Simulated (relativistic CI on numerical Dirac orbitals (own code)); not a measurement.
# Es²⁺: one ion under different settings

How much do the settings matter for Es²⁺? One ion, several inputs.

Program: relativistic CI on numerical Dirac orbitals (own code) version 3. Level of theory: Dirac-Coulomb-Breit CI, KLI orbitals optimised for each configuration, model QED (radiative potential, 1s self-energy scaled to tabulated hydrogen-like ionisation energies), numerical settings as typed. These are calculated values, not measurements, unless marked.

## 1. The system

- ion: Es²⁺ (Es III)
- nuclear charge: 99
- electrons: 97
- isotope: A = 252

## 2. Usual settings

Settings, as recorded:

```ini
atom Es  Z=99  charge=2  electrons=97
nucleus A=252  rms_radius_fm=5.8505
hamiltonian dirac-coulomb  breit=on  qed=on  c_scale=1
orbitals kli  potential=per-configuration
slater_scale 1
correlation none
mixing on
grid step=0.0125 r_max=107.9
scf mixing=0.4 start=green max_iterations=150 tolerance=2e-08 node_fill=0.05
configurations
  [Rn] 5f11
  [Rn] 5f10 7s
  [Rn] 5f9 7s2
end
```

On the command line:

```sh
python run_levels.py task.json out
```

One command runs all members of the session, one after another, from task.json.

Main fields of the result record, rounded:

```text
{
  "status": "converged",
  "levels [i, E_cm, J2, conf, term, w_term, w_jj]": [
    [0, 0, 15, "5f11", "4I*", 0.9225, 0.8496],
    [1, 7097.7249, 17, "5f10 7s", "6I", 0.805, 0.7614],
    [2, 9380.2207, 15, "5f10 7s", "4I", 0.586, 0.772],
    [3, 10427.272, 9, "5f11", "2G*", 0.3848, 0.9452],
    [4, 10660.474, 13, "5f11", "4I*", 0.9761, 0.9454],
    [5, 11576.834, 11, "5f11", "2H*", 0.5003, 0.658],
    [6, 16102.771, 3, "5f11", "4S*", 0.3278, 0.9041],
    [7, 18070.272, 15, "5f10 7s", "6I", 0.6984, 0.8454],
    [8, 18703.72, 9, "5f11", "4I*", 0.4192, 0.8451],
    [9, 19096.22, 13, "5f10 7s", "6I", 0.5484, 0.8095],
    [10, 21050.487, 11, "5f10 7s", "4G", 0.3606, 0.7866],
    [11, 21302.127, 11, "5f11", "4I*", 0.4889, 0.3884],
    [12, 22378.048, 9, "5f10 7s", "2G", 0.2329, 0.7919],
    [13, 22729.733, 7, "5f11", "4F*", 0.8375, 0.9111],
    "... 16 more rows left out ..."
  ],
  "total_energy [Ha]": -33867.687288,
  "n_levels_all": 447,
  "overlap": 2.12006e-11,
  "scf_iterations": [14, 13, 13],
  "orbital_energies [Ha]": {"1s": -5088.53, "2s": -978.154, "2p1/2": -946.782, "2p3/2": -743.386, "3s": -253.104, "3p1/2": -238.489, "3p3/2": -190.748, "3d3/2": -167.76, "3d5/2": -158.517, "4s": -67.7839, "4p1/2": -60.9859, "4p3/2": -48.0731, "4d3/2": -37.343, "4d5/2": -35.0343, "4f5/2": -20.91, "4f7/2": -20.2738, "5s": -15.9843, "5p1/2": -13.1995, "5p3/2": -9.92689, "5d3/2": -5.85336, "5d5/2": -5.37062, "6s": -2.89637, "6p1/2": -2.07118, "6p3/2": -1.56074, "5f5/2": -0.974555, "5f7/2": -0.909982},
  "configurations [conf, odd, states, E_av_Ha, breit_Ha, qed_Ha]": [
    ["5f11", 1, 364, -33952.08751, 49.32, 35.25],
    ["5f10 7s", 0, 2002, -33951.98066, 49.32, 35.25],
    ["5f9 7s2", 1, 2002, -33951.66958, 49.33, 35.25]
  ],
  "scf_steps of the first configuration [iteration, E_Ha, residual, outer_eigenvalue_Ha]": [
    [1, -33894.12569, 3.16, -3.104],
    [2, -33947.73493, 1.14, -1.811],
    [3, -33951.29823, 0.457, -1.597],
    [4, -33951.93994, 0.228, -1.63],
    [5, -33952.07268, 0.0893, -1.587],
    [6, -33952.07861, 0.0266, -1.55],
    [7, -33952.08348, 0.0145, -1.555],
    [8, -33952.08773, 0.00115, -1.561],
    [9, -33952.08762, 0.000576, -1.561],
    [10, -33952.08751, 5.67e-06, -1.561],
    [11, -33952.08751, 1.28e-06, -1.561],
    [12, -33952.08751, 4.21e-07, -1.561],
    [13, -33952.08751, 9.18e-08, -1.561],
    [14, -33952.08751, 4.75e-09, -1.561]
  ]
}
```

Wall time 0.46 s (1 thread, shared host).

## 3. End of the grid 75.53, iteration limit 20

The settings differ from step 2 so:

```diff
@@ -7,4 +7,4 @@
 mixing on
-grid step=0.0125 r_max=107.9
-scf mixing=0.4 start=green max_iterations=150 tolerance=2e-08 node_fill=0.05
+grid step=0.0125 r_max=75.53
+scf mixing=0.4 start=green max_iterations=20 tolerance=2e-08 node_fill=0.05
 configurations
```

Main fields:

```text
{
  "status": "converged",
  "levels [i, E_cm, J2, conf, term, w_term]": [
    [0, 0, 15, "5f11", "4I*", 0.9225],
    [1, 7097.7249, 17, "5f10 7s", "6I", 0.805],
    [2, 9380.2207, 15, "5f10 7s", "4I", 0.586],
    [3, 10427.272, 9, "5f11", "2G*", 0.3848],
    [4, 10660.474, 13, "5f11", "4I*", 0.9761],
    [5, 11576.834, 11, "5f11", "2H*", 0.5003],
    [6, 16102.771, 3, "5f11", "4S*", 0.3278],
    [7, 18070.272, 15, "5f10 7s", "6I", 0.6984],
    "... 22 more rows left out ..."
  ],
  "total_energy [Ha]": -33867.687288,
  "n_levels_all": 447,
  "overlap": 2.12006e-11,
  "scf_iterations": [14, 13, 13],
  "orbital_energies [Ha]": {"1s": -5088.53, "2s": -978.154, "2p1/2": -946.782, "2p3/2": -743.386, "3s": -253.104, "3p1/2": -238.489, "3p3/2": -190.748, "3d3/2": -167.76, "3d5/2": -158.517, "4s": -67.7839, "4p1/2": -60.9859, "4p3/2": -48.0731, "4d3/2": -37.343, "4d5/2": -35.0343, "4f5/2": -20.91, "4f7/2": -20.2738, "5s": -15.9843, "5p1/2": -13.1995, "5p3/2": -9.92689, "5d3/2": -5.85336, "5d5/2": -5.37062, "6s": -2.89637, "6p1/2": -2.07118, "6p3/2": -1.56074, "5f5/2": -0.974555, "5f7/2": -0.909982},
  "configurations [conf, odd, states, E_av_Ha, breit_Ha, qed_Ha]": [
    ["5f11", 1, 364, -33952.08751, 49.32, 35.25],
    ["5f10 7s", 0, 2002, -33951.98066, 49.32, 35.25],
    ["5f9 7s2", 1, 2002, -33951.66958, 49.33, 35.25]
  ],
  "scf_steps of the first configuration [iteration, E_Ha, residual, outer_eigenvalue_Ha]": [
    [1, -33894.12569, 3.16, -3.104],
    [2, -33947.73493, 1.14, -1.811],
    [3, -33951.29823, 0.457, -1.597],
    [4, -33951.93994, 0.228, -1.63],
    [5, -33952.07268, 0.0893, -1.587],
    [6, -33952.07861, 0.0266, -1.55],
    [7, -33952.08348, 0.0145, -1.555],
    [8, -33952.08773, 0.00115, -1.561],
    [9, -33952.08762, 0.000576, -1.561],
    [10, -33952.08751, 5.67e-06, -1.561],
    [11, -33952.08751, 1.28e-06, -1.561],
    [12, -33952.08751, 4.21e-07, -1.561],
    [13, -33952.08751, 9.18e-08, -1.561],
    [14, -33952.08751, 4.75e-09, -1.561]
  ]
}
```

Wall time 0.42 s (1 thread, shared host).

## 4. Tolerance 1e-10

The settings differ from step 3 so:

```diff
@@ -7,4 +7,4 @@
 mixing on
-grid step=0.0125 r_max=75.53
-scf mixing=0.4 start=green max_iterations=20 tolerance=2e-08 node_fill=0.05
+grid step=0.0125 r_max=107.9
+scf mixing=0.4 start=green max_iterations=150 tolerance=1e-10 node_fill=0.05
 configurations
```

Main fields:

```text
{
  "status": "converged",
  "levels [i, E_cm, J2, conf, term, w_term]": [
    [0, 0, 15, "5f11", "4I*", 0.9225],
    [1, 7097.7262, 17, "5f10 7s", "6I", 0.805],
    [2, 9380.222, 15, "5f10 7s", "4I", 0.586],
    [3, 10427.272, 9, "5f11", "2G*", 0.3848],
    [4, 10660.475, 13, "5f11", "4I*", 0.9761],
    [5, 11576.834, 11, "5f11", "2H*", 0.5003],
    [6, 16102.771, 3, "5f11", "4S*", 0.3278],
    [7, 18070.274, 15, "5f10 7s", "6I", 0.6984],
    "... 22 more rows left out ..."
  ],
  "total_energy [Ha]": -33867.687288,
  "n_levels_all": 447,
  "overlap": 2.12008e-11,
  "scf_iterations": [18, 17, 17],
  "orbital_energies [Ha]": {"1s": -5088.53, "2s": -978.154, "2p1/2": -946.782, "2p3/2": -743.386, "3s": -253.104, "3p1/2": -238.489, "3p3/2": -190.748, "3d3/2": -167.76, "3d5/2": -158.517, "4s": -67.7839, "4p1/2": -60.9859, "4p3/2": -48.0731, "4d3/2": -37.343, "4d5/2": -35.0343, "4f5/2": -20.91, "4f7/2": -20.2738, "5s": -15.9843, "5p1/2": -13.1995, "5p3/2": -9.92689, "5d3/2": -5.85336, "5d5/2": -5.37062, "6s": -2.89637, "6p1/2": -2.07118, "6p3/2": -1.56074, "5f5/2": -0.974555, "5f7/2": -0.909982},
  "configurations [conf, odd, states, E_av_Ha, breit_Ha, qed_Ha]": [
    ["5f11", 1, 364, -33952.08751, 49.32, 35.25],
    ["5f10 7s", 0, 2002, -33951.98066, 49.32, 35.25],
    ["5f9 7s2", 1, 2002, -33951.66958, 49.33, 35.25]
  ],
  "scf_steps of the first configuration [iteration, E_Ha, residual, outer_eigenvalue_Ha]": [
    [1, -33894.12569, 3.16, -3.104],
    [2, -33947.73493, 1.14, -1.811],
    [3, -33951.29823, 0.457, -1.597],
    [4, -33951.93994, 0.228, -1.63],
    [5, -33952.07268, 0.0893, -1.587],
    [6, -33952.07861, 0.0266, -1.55],
    [7, -33952.08348, 0.0145, -1.555],
    [8, -33952.08773, 0.00115, -1.561],
    [9, -33952.08762, 0.000576, -1.561],
    [10, -33952.08751, 5.67e-06, -1.561],
    [11, -33952.08751, 1.28e-06, -1.561],
    [12, -33952.08751, 4.21e-07, -1.561],
    [13, -33952.08751, 9.18e-08, -1.561],
    [14, -33952.08751, 4.75e-09, -1.561],
    [15, -33952.08751, 7.07e-10, -1.561],
    [16, -33952.08751, 3.02e-10, -1.561],
    [17, -33952.08751, 1.14e-10, -1.561],
    [18, -33952.08751, 4.12e-11, -1.561]
  ]
}
```

It took 0.48 s on 1 thread, shared host.

## 5. Speed-of-light factor 0.8

Settings, as recorded:

```ini
atom Es  Z=99  charge=2  electrons=97
nucleus A=252  rms_radius_fm=5.8505
hamiltonian dirac-coulomb  breit=on  qed=on  c_scale=0.8
orbitals kli  potential=per-configuration
slater_scale 1
correlation none
mixing on
grid step=0.0125 r_max=107.9
scf mixing=0.4 start=green max_iterations=150 tolerance=2e-08 node_fill=0.05
configurations
  [Rn] 5f11
  [Rn] 5f10 7s
  [Rn] 5f9 7s2
end
```

Main fields:

```text
{
  "status": "converged",
  "levels [i, E_cm, J2, conf, term, w_term]": [
    [0, 0, 15, "5f9 7s2", "6H*", 0.5855],
    [1, 8339.9418, 9, "5f9 7s2", "4F*", 0.4176],
    [2, 9392.7101, 11, "5f9 7s2", "4G*", 0.3602],
    [3, 13116.349, 13, "5f9 7s2", "6H*", 0.7648],
    [4, 15188.412, 3, "5f9 7s2", "4D*", 0.3113],
    [5, 18249.246, 11, "5f9 7s2", "6F*", 0.412],
    [6, 18702.58, 17, "5f10 7s", "6I", 0.731],
    [7, 19737.797, 9, "5f9 7s2", "6H*", 0.3734],
    "... 22 more rows left out ..."
  ],
  "total_energy [Ha]": -37340.346201,
  "n_levels_all": 447,
  "overlap": 5.23214e-11,
  "scf_iterations": [15, 25, 17],
  "orbital_energies [Ha]": {"1s": -5923.12, "2s": -1228.17, "2p1/2": -1199.96, "2p3/2": -744.198, "3s": -315.887, "3p1/2": -300.79, "3p3/2": -193.129, "3d3/2": -169.064, "3d5/2": -154.471, "4s": -85.3248, "4p1/2": -77.8893, "4p3/2": -48.6772, "4d3/2": -37.5697, "4d5/2": -33.9109, "4f5/2": -19.8151, "4f7/2": -18.8746, "5s": -20.7342, "5p1/2": -17.5361, "5p3/2": -10.05, "5d3/2": -5.87111, "5d5/2": -5.11328, "6s": -3.89784, "6p1/2": -2.84878, "6p3/2": -1.56099, "5f5/2": -0.837193, "5f7/2": -0.750571},
  "configurations [conf, odd, states, E_av_Ha, breit_Ha, qed_Ha]": [
    ["5f11", 1, 364, -37513.05638, 92.34, 80.9],
    ["5f10 7s", 0, 2002, -37513.24101, 92.35, 80.9],
    ["5f9 7s2", 1, 2002, -37513.29082, 92.36, 80.91]
  ],
  "scf_steps of the first configuration [iteration, E_Ha, residual, outer_eigenvalue_Ha]": [
    [1, -37405.19318, 4.45, -3.351],
    [2, -37502.17778, 1.96, -1.805],
    [3, -37510.94928, 0.811, -1.604],
    [4, -37512.77273, 0.298, -1.666],
    [5, -37512.95414, 0.176, -1.624],
    [6, -37513.04821, 0.0237, -1.548],
    [7, -37513.04589, 0.031, -1.548],
    [8, -37513.05795, 0.00931, -1.565],
    [9, -37513.05794, 0.00928, -1.565],
    [10, -37513.05638, 2.38e-05, -1.561],
    [11, -37513.05639, 2.88e-05, -1.561],
    [12, -37513.05638, 7.96e-07, -1.561],
    [13, -37513.05638, 1.53e-06, -1.561],
    [14, -37513.05638, 2.19e-08, -1.561],
    [15, -37513.05638, 9.87e-09, -1.561]
  ]
}
```

Run time: 0.5 s. Hardware: 1 thread, shared host.

A changed speed of light describes a fictitious ion. The QED potentials keep the true α.

[end of part 1 of 2]
